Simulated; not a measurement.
**RaCl2 (CdI2 type): how the settings move a single-point run**

How sensitive is a single-point run of RaCl2 (CdI2 type) to its settings? A reference run comes first, then four runs with altered input.

Program: an electronic-structure code. Level of theory: reference: DFT PBE, scalar-relativistic, plane waves, PAW. These are calculated values, not measurements.

### Step 1. The system as given

The structure is trigonal, space group P-3m1 (No. 164). The conventional cell has a = 4.968 Å, b = 4.968 Å, c = 8.084 Å, α = 90.00°, β = 90.00°, γ = 120.00°. Around Ra (site symmetry -3m) lie 6 Cl at 3.18 Å. Cl (site symmetry 3m) has 3 Ra at 3.18 Å as nearest neighbours.

Coordinates:

```cif
data_structure
_symmetry_space_group_name_H-M 'P 1'
_symmetry_Int_Tables_number 1
_cell_length_a 4.9677
_cell_length_b 4.9677
_cell_length_c 8.0835
_cell_angle_alpha 90.000
_cell_angle_beta 90.000
_cell_angle_gamma 120.000
_cell_volume 172.76
loop_
_atom_site_label
_atom_site_type_symbol
_atom_site_fract_x
_atom_site_fract_y
_atom_site_fract_z
_atom_site_occupancy
Ra1 Ra 0.00000 0.00000 0.00000 1
Cl1 Cl 0.33333 0.66667 0.17021 1
Cl2 Cl 0.66667 0.33333 0.82979 1
```

### Step 2. Baseline

The input, input.yaml:

```yaml
crystal:
  lattice:
    - [4.9676886488, -1.0e-10, 0.0]
    - [-2.4838443243, 4.302144568, 0.0]
    - [0.0, 0.0, 8.0835067348]
  atoms:
    - { symbol: Ra, position: [0.0, 0.0, 0.0] }
    - { symbol: Cl, position: [0.3333333333, 0.6666666667, 0.170207368] }
    - { symbol: Cl, position: [0.6666666667, 0.3333333333, 0.829792632] }
basis:
  ecutwfc: 600
  ecutrho_ratio: 5
kpoints:
  mp_grid: { grid: [6, 6, 4] }
  band_path:
    path:
      - [[0.0, 0.0, 0.0], [0.5, 0.0, 0.0], [0.33333333, 0.33333333, 0.0], [0.0, 0.0, 0.0], [0.0, 0.0, 0.5], [0.5, 0.0, 0.5], [0.33333333, 0.33333333, 0.5], [0.0, 0.0, 0.5]]
      - [[0.5, 0.0, 0.5], [0.5, 0.0, 0.0]]
      - [[0.33333333, 0.33333333, 0.5], [0.33333333, 0.33333333, 0.0]]
    npoints: 14
hamiltonian:
  xc: pbe
scf:
  occupations: { method: gaussian, width: 0.05 }
  n_extra_bands: 12
output:
  forces: true
  stress: true
  eigenvalues: true
  populations: true
  dos: { projected: true, de: 0.02, nscf_kmesh: { grid: [9, 9, 6] } }
  bader: true
  write_density: true
  write_potential: true
  elf: true
  volumetric_format: npy
```

Command:

```bash
$ dft run input.yaml --threads 2 --pin off --max-ram 3072MiB --backend cpu --events-out ev --progress --plain --runs-dir out
```

The main lines of its log:

```text
[...]
Basis set: ecut = 600 eV, 5721 PW (Γ), exchange–correlation on 90×90×150 points (8 copies of the dense FFT grid, shifted against one another)
[...]
k-points: 24 of 144
[...]
SCF iter   1: F=—  HF=-17525.039117 eV  |F-HF|=—  |Δ(HF+E_count)|=         —  Δρ=2.29e-2  dr2=2.20e0  ethr=3.10e-3  ⟨swp⟩=8.3  Hψ=4282  notcnv=0  defer=15
preconditioner: auto → Resta (q_TF=auto, 2.081 Å⁻¹)  ε∞=1.9  [insulator: Δε(μ)=6.064 eV  Ē_g=14.180 eV  σ=0.050 eV  W_gap=1.00  n_scr=22 (ndim 8)  ℏωp=13.3 eV  f_vac=0.331  D(μ)=0.00/eV (n_scr^D=0)  ε∞_Penn≈1.9]
SCF iter   2: F=—  HF=-17524.395789 eV  |F-HF|=—  |Δ(HF+E_count)|=   6.43e-1  Δρ=8.66e-3  dr2=2.25e-1  ethr=3.10e-3  ⟨swp⟩=3.0  Hψ=1368  notcnv=0  defer=147
[...]
SCF iter   6: F=—  HF=-17524.422481 eV  |F-HF|=—  |Δ(HF+E_count)|=   1.45e-4  Δρ=3.01e-5  dr2=1.99e-6  ethr=2.61e-7  ⟨swp⟩=2.0  Hψ=950  notcnv=0  defer=148
SCF iter   7: F=-17524.422483 eV  HF=-17524.422483 eV  |F-HF|=1.04e-8  |Δ(HF+E_count)|=   1.68e-6  Δρ=4.24e-6  dr2=4.16e-8  ethr=2.94e-10  ⟨swp⟩=19.1  Hψ=7144  notcnv=0
[...]
SCF converged after 7 iterations
Free energy (F): -17524.422483 eV
[...]
E sigma→0 (E₀):  -17524.422483 eV
Fermi energy:    1.709247 eV
[...]
  P = ⅓ Tr σ = -0.0138 GPa (-0.138 kbar)
[...]
```

Run time: 64 s. Hardware: 2 threads of Arm Neoverse N1, shared host; peak memory 1.1 GiB.

### Step 3. Variant: occupations.width 0.01

The input, input.yaml:

```yaml
crystal:
  lattice:
    - [4.967688648799, -1.077350680167e-10, 0.0]
    - [-2.483844324306, 4.302144568005, 0.0]
    - [0.0, 0.0, 8.0835067348]
  atoms:
    - { symbol: Ra, position: [0.0, 0.0, 0.0] }
    - { symbol: Cl, position: [0.3333333333333, 0.6666666666667, 0.170207368] }
    - { symbol: Cl, position: [0.6666666666667, 0.3333333333333, 0.829792632] }
basis:
  ecutwfc: 600
  ecutrho_ratio: 5
kpoints:
  mp_grid: { grid: [6, 6, 4] }
hamiltonian:
  xc: pbe
scf:
  occupations: { method: gaussian, width: 0.01 }
output:
  forces: true
  stress: true
```

Command:

```bash
$ dft run input.yaml --threads 2 --pin off --max-ram 3072MiB --backend cpu --events-out ev --progress --plain --runs-dir out
```

The log of the run, shortened:

```text
Warning: RAYON_NUM_THREADS=2 ignored (pool sized by the plan → 2); use --threads N
[...]
Pseudopotentials: kind: paw
Pseudopotential: Ra, paw, valence charge 20, recommended cutoff 540 eV (normal), Ra.paw
Pseudopotential: Cl, paw, valence charge 7, recommended cutoff 420 eV (normal), Cl.paw
Functional definition: PBE
[...]
Crystal: 3 atoms, lattice volume = 172.758 Å³
Basis set: ecut = 600 eV, 5721 PW (Γ), exchange–correlation on 90×90×150 points (8 copies of the dense FFT grid, shifted against one another)
Bands: 21, of which v1, the nominal top of the filled ones, is band 17 counted from 1 (16 counted from 0)
Symmetry: 12 space group operations
Space group: P-3m1 (ITA 164), of the structure as read, at distance tolerance 5.6e-5 Å
k-points: 24 of 144
[...]
SCF iter   1: F=—  HF=-17525.038997 eV  |F-HF|=—  |Δ(HF+E_count)|=         —  Δρ=2.28e-2  dr2=2.17e0  ethr=3.10e-3  ⟨swp⟩=9.5  Hψ=3223  notcnv=0
[...]
SCF iter   8: F=-17524.422483 eV  HF=-17524.422483 eV  |F-HF|=6.69e-10  |Δ(HF+E_count)|=   5.29e-8  Δρ=7.97e-7  dr2=8.43e-10  ethr=1.42e-10  ⟨swp⟩=3.0  Hψ=1927  notcnv=0
[...]
SCF converged after 8 iterations
Free energy (F): -17524.422483 eV
[...]
E sigma→0 (E₀):  -17524.422483 eV
Fermi energy:    1.708823 eV
[...]
--- Forces (eV/Å), atoms counted from 1 ---
  atom   1  Ra     0.00000000     0.00000000     0.00000000
  atom   2  Cl     0.00000000     0.00000000     0.00542599
  atom   3  Cl    -0.00000000     0.00000000    -0.00542599
[...]
--- Stress (GPa, compression-positive) ---
       -0.018418       0.000000      -0.000000
       -0.000000      -0.018418      -0.000000
       -0.000000       0.000000      -0.005100
  P = ⅓ Tr σ = -0.0140 GPa (-0.140 kbar)
```

Run time: 11 s. Hardware: 2 threads of Arm Neoverse N1, shared host; peak memory 0.77 GiB.

The changed input (smearing) leaves the energy the same to the digits printed.

### Step 4. Changing settings: xc r2scan

The input, input.yaml:

```yaml
crystal:
  lattice:
    - [4.967688648799, -1.077350680167e-10, 0.0]
    - [-2.483844324306, 4.302144568005, 0.0]
    - [0.0, 0.0, 8.0835067348]
  atoms:
    - { symbol: Ra, position: [0.0, 0.0, 0.0] }
    - { symbol: Cl, position: [0.3333333333333, 0.6666666666667, 0.170207368] }
    - { symbol: Cl, position: [0.6666666666667, 0.3333333333333, 0.829792632] }
basis:
  ecutwfc: 600
  ecutrho_ratio: 5
kpoints:
  mp_grid: { grid: [6, 6, 4] }
hamiltonian:
  xc: r2scan
scf:
  occupations: { method: gaussian, width: 0.05 }
output:
  forces: true
  stress: true
```

Command:

```bash
$ dft run input.yaml --threads 2 --pin off --max-ram 3072MiB --backend cpu --events-out ev --progress --plain --runs-dir out
```

The log of the run, shortened:

```text
Warning: RAYON_NUM_THREADS=2 ignored (pool sized by the plan → 2); use --threads N
[...]
[... 2 set-up lines as earlier in the session ...]
Pseudopotential: Cl, paw, valence charge 7, recommended cutoff 500 eV (meta_gga), Cl.paw
Functional definition: r2SCAN
[...]
Crystal: 3 atoms, lattice volume = 172.758 Å³
Basis set: ecut = 600 eV, 5721 PW (Γ), exchange–correlation on 180×180×300 points (64 copies of the dense FFT grid, shifted against one another)
Bands: 21, of which v1, the nominal top of the filled ones, is band 17 counted from 1 (16 counted from 0)
[... 2 set-up lines as earlier in the session ...]
k-points: 24 of 144
[...]
SCF iter   1: F=—  HF=-17543.112733 eV  |F-HF|=—  |Δ(HF+E_count)|=         —  Δρ=2.29e-2  dr2=2.14e0  dr2_τ=6.65e-2  ethr=3.10e-3  ⟨swp⟩=9.4  Hψ=3190  notcnv=0
[...]
SCF iter   7: F=-17542.621184 eV  HF=-17542.621184 eV  |F-HF|=7.41e-7  |Δ(HF+E_count)|=   3.97e-5  Δρ=7.64e-6  dr2=7.73e-8  dr2_τ=8.77e-9  ethr=2.94e-10  ⟨swp⟩=5.0  Hψ=2803  notcnv=0
[...]
SCF converged after 7 iterations
Free energy (F): -17542.621184 eV
[...]
E sigma→0 (E₀):  -17542.621184 eV
Fermi energy:    1.737698 eV
[...]
--- Forces (eV/Å), atoms counted from 1 ---
  atom   1  Ra     0.00000000     0.00000000     0.00000000
  atom   2  Cl     0.00000000     0.00000000    -0.02771926
  atom   3  Cl    -0.00000000    -0.00000000     0.02771926
[...]
--- Stress (GPa, compression-positive) ---
       -0.103908      -0.000000      -0.000000
       -0.000000      -0.103908       0.000000
       -0.000000       0.000000      -0.093652
  P = ⅓ Tr σ = -0.1005 GPa (-1.005 kbar)
```

Wall time 19 s (2 threads of Arm Neoverse N1, shared host); peak memory 1.4 GiB.

Total energies don't compare across a change of functional; the gap on the mesh goes from 5.05 to 5.82 eV and the largest force goes from 0.01 to 0.03 eV/Å. Meta-GGAs of this kind usually give somewhat wider gaps than GGAs.

### Step 5. Again, with ecutwfc 350 eV

The input, input.yaml:

```yaml
crystal:
  lattice:
    - [4.967688648799, -1.077350680167e-10, 0.0]
    - [-2.483844324306, 4.302144568005, 0.0]
    - [0.0, 0.0, 8.0835067348]
  atoms:
    - { symbol: Ra, position: [0.0, 0.0, 0.0] }
    - { symbol: Cl, position: [0.3333333333333, 0.6666666666667, 0.170207368] }
    - { symbol: Cl, position: [0.6666666666667, 0.3333333333333, 0.829792632] }
basis:
  ecutwfc: "350 eV"
  ecutrho_ratio: 5
kpoints:
  mp_grid: { grid: [6, 6, 4] }
hamiltonian:
  xc: pbe
scf:
  occupations: { method: gaussian, width: 0.05 }
output:
  forces: true
  stress: true
```

Command:

```bash
$ dft run input.yaml --threads 2 --pin off --max-ram 3072MiB --backend cpu --events-out ev --progress --plain --runs-dir out
```

The log of the run, shortened:

```text
Warning: basis.ecutwfc = 350 eV is below the records' recommended 540 eV, and the density's cutoff is lower with it unless basis.ecutrho_ratio is high enough to keep the records' density cutoff: compare with a run at a higher cutoff
Warning: basis.ecutrho_ratio = 5 (ecutrho = 1750 eV) is below the records' recommended 2700 eV
Warning: RAYON_NUM_THREADS=2 ignored (pool sized by the plan → 2); use --threads N
[...]
[... 4 set-up lines as earlier in the session ...]
[...]
Crystal: 3 atoms, lattice volume = 172.758 Å³
Basis set: ecut = 350 eV, 2551 PW (Γ), exchange–correlation on 72×72×120 points (8 copies of the dense FFT grid, shifted against one another)
Bands: 21, of which v1, the nominal top of the filled ones, is band 17 counted from 1 (16 counted from 0)
[... 2 set-up lines as earlier in the session ...]
k-points: 24 of 144
[...]
SCF iter   1: F=—  HF=-17524.953035 eV  |F-HF|=—  |Δ(HF+E_count)|=         —  Δρ=2.30e-2  dr2=2.17e0  ethr=3.10e-3  ⟨swp⟩=8.6  Hψ=2988  notcnv=0
[...]
SCF iter   8: F=-17524.329818 eV  HF=-17524.329817 eV  |F-HF|=5.88e-7  |Δ(HF+E_count)|=   4.47e-6  Δρ=1.78e-6  dr2=3.41e-9  ethr=2.24e-10  ⟨swp⟩=2.8  Hψ=1738  notcnv=0
[...]
SCF converged after 8 iterations
Free energy (F): -17524.329818 eV
[...]
E sigma→0 (E₀):  -17524.329818 eV
Fermi energy:    1.708500 eV
[...]
--- Forces (eV/Å), atoms counted from 1 ---
  atom   1  Ra     0.00000000     0.00000000     0.00000000
  atom   2  Cl     0.00000000     0.00000000     0.00452044
  atom   3  Cl    -0.00000000    -0.00000000    -0.00452044
[...]
--- Stress (GPa, compression-positive) ---
       -0.019675       0.000000      -0.000000
       -0.000000      -0.019675       0.000000
       -0.000000       0.000000      -0.010880
  P = ⅓ Tr σ = -0.0167 GPa (-0.167 kbar)
```

It took 5.6 s on 2 threads of Arm Neoverse N1, shared host; peak memory 0.49 GiB.

Changing the cutoff moves the energy by +30.9 meV/atom. The lower cutoff gives the higher energy, as a smaller basis usually does. The log warns that the cutoff is under what these potentials recommend, so the shift is basis error. These settings are too coarse to quote as the system's properties.

### Step 6. Variant: symmetry.detect false

The input, input.yaml:

```yaml
crystal:
  lattice:
    - [4.967688648799, -1.077350680167e-10, 0.0]
    - [-2.483844324306, 4.302144568005, 0.0]
    - [0.0, 0.0, 8.0835067348]
  atoms:
    - { symbol: Ra, position: [0.0, 0.0, 0.0] }
    - { symbol: Cl, position: [0.3333333333333, 0.6666666666667, 0.170207368] }
    - { symbol: Cl, position: [0.6666666666667, 0.3333333333333, 0.829792632] }
  symmetry: { detect: false }
basis:
  ecutwfc: 600
  ecutrho_ratio: 5
kpoints:
  mp_grid: { grid: [6, 6, 4] }
hamiltonian:
  xc: pbe
scf:
  occupations: { method: gaussian, width: 0.05 }
output:
  forces: true
  stress: true
```

Command:

```bash
$ dft run input.yaml --threads 2 --pin off --max-ram 3072MiB --backend cpu --events-out ev --progress --plain --runs-dir out
```

The log of the run, shortened:

```text
Warning: RAYON_NUM_THREADS=2 ignored (pool sized by the plan → 2); use --threads N
[...]
[... 4 set-up lines as earlier in the session ...]
[...]
Crystal: 3 atoms, lattice volume = 172.758 Å³
Basis set: ecut = 600 eV, 5721 PW (Γ), exchange–correlation on 90×90×150 points (8 copies of the dense FFT grid, shifted against one another)
Bands: 21, of which v1, the nominal top of the filled ones, is band 17 counted from 1 (16 counted from 0)
Symmetry: 1 space group operations
k-points: 76 of 144 (time reversal used)
[...]
SCF iter   1: F=—  HF=-17525.039014 eV  |F-HF|=—  |Δ(HF+E_count)|=         —  Δρ=2.28e-2  dr2=2.17e0  ethr=3.10e-3  ⟨swp⟩=9.4  Hψ=10180  notcnv=0
[...]
SCF iter   8: F=-17524.422483 eV  HF=-17524.422483 eV  |F-HF|=7.75e-10  |Δ(HF+E_count)|=   5.21e-8  Δρ=8.07e-7  dr2=9.57e-10  ethr=1.44e-10  ⟨swp⟩=3.0  Hψ=6173  notcnv=0
[...]
SCF converged after 8 iterations
Free energy (F): -17524.422483 eV
[...]
E sigma→0 (E₀):  -17524.422483 eV
Fermi energy:    1.709249 eV
[...]
--- Forces (eV/Å), atoms counted from 1 ---
  atom   1  Ra     0.00000003    -0.00000007     0.00000253
  atom   2  Cl     0.00000020     0.00000024     0.00542294
  atom   3  Cl    -0.00000031    -0.00000005    -0.00542869
[...]
--- Stress (GPa, compression-positive) ---
       -0.018419      -0.000000       0.000000
       -0.000000      -0.018419       0.000000
        0.000000       0.000000      -0.005100
  P = ⅓ Tr σ = -0.0140 GPa (-0.140 kbar)
```

Wall time 41 s (2 threads of Arm Neoverse N1, shared host); peak memory 0.91 GiB.

The changed use of symmetry doesn't alter the result here (within 0.5 meV/atom).

### Step 7. Comparison

| run | ending | energy change | pressure (GPa) | gap (eV) | force (eV/Å) | cycles | time |
| --- | --- | --- | --- | --- | --- | --- | --- |
| reference | converged | 0 | 0.0 | 5.05 | 0.01 | 7 | 64 s (other work) |
| 1: occupations.width 0.01 | converged | 0.0 meV/atom (σ→0) | 0.0 | 5.05 | 0.01 | 8 | 11 s |
| 2: xc r2scan | converged | not comparable | -0.1 | 5.82 | 0.03 | 7 | 19 s |
| 3: ecutwfc 350 eV | converged | +30.9 meV/atom | 0.0 | 5.05 | 0.00 | 8 | 5.6 s |
| 4: symmetry.detect false | converged | 0.0 meV/atom | 0.0 | 5.05 | 0.01 | 8 | 41 s |

Times don't compare one to one where runs were asked for different outputs or read a saved state (see the inputs); cycles count all SCF loops of a run, searches for a lower state included, where those made up much of it.

Residual by cycle in the longest SCF loop of each run; runs are numbered as in the table. The quantity is the density residual dr2, in eV.

| cycle | reference | run 1 | run 2 | run 3 | run 4 |
| --- | --- | --- | --- | --- | --- |
| 1 | 2.2 | 2.17 | 2.14 | 2.17 | 2.17 |
| 2 | 0.225 | 0.269 | 0.293 | 0.231 | 0.269 |
| 3 | 0.0406 | 0.0419 | 0.038 | 0.0299 | 0.0419 |
| 4 | 8.4e-4 | 8.6e-4 | 0.00106 | 9.9e-4 | 8.6e-4 |
| 5 | 8.9e-5 | 1.0e-4 | 9.6e-5 | 5.4e-5 | 1.0e-4 |
| 6 | 2.0e-6 | 1.7e-6 | 3.6e-6 | 4.3e-6 | 1.7e-6 |
| 7 | 4.2e-8 | 4.8e-8 | 7.7e-8 | 7.6e-8 | 4.9e-8 |
| 8 | - | 8.4e-10 | - | 3.4e-9 | 9.6e-10 |

What this shows: Among the runs that keep the physical model, «ecutwfc 350 eV» moves the energy most (+30.9 meV/atom). The pressure spans -0.1 to 0.0 GPa over the reference and the variants of the same charge on sound settings (3 of 4 variants). Of the variants the dearest is «symmetry.detect false» (41 s), the cheapest «ecutwfc 350 eV» (5.6 s), on a shared host. The sound run leaves out spin-orbit coupling, which matters for gaps with elements this heavy.
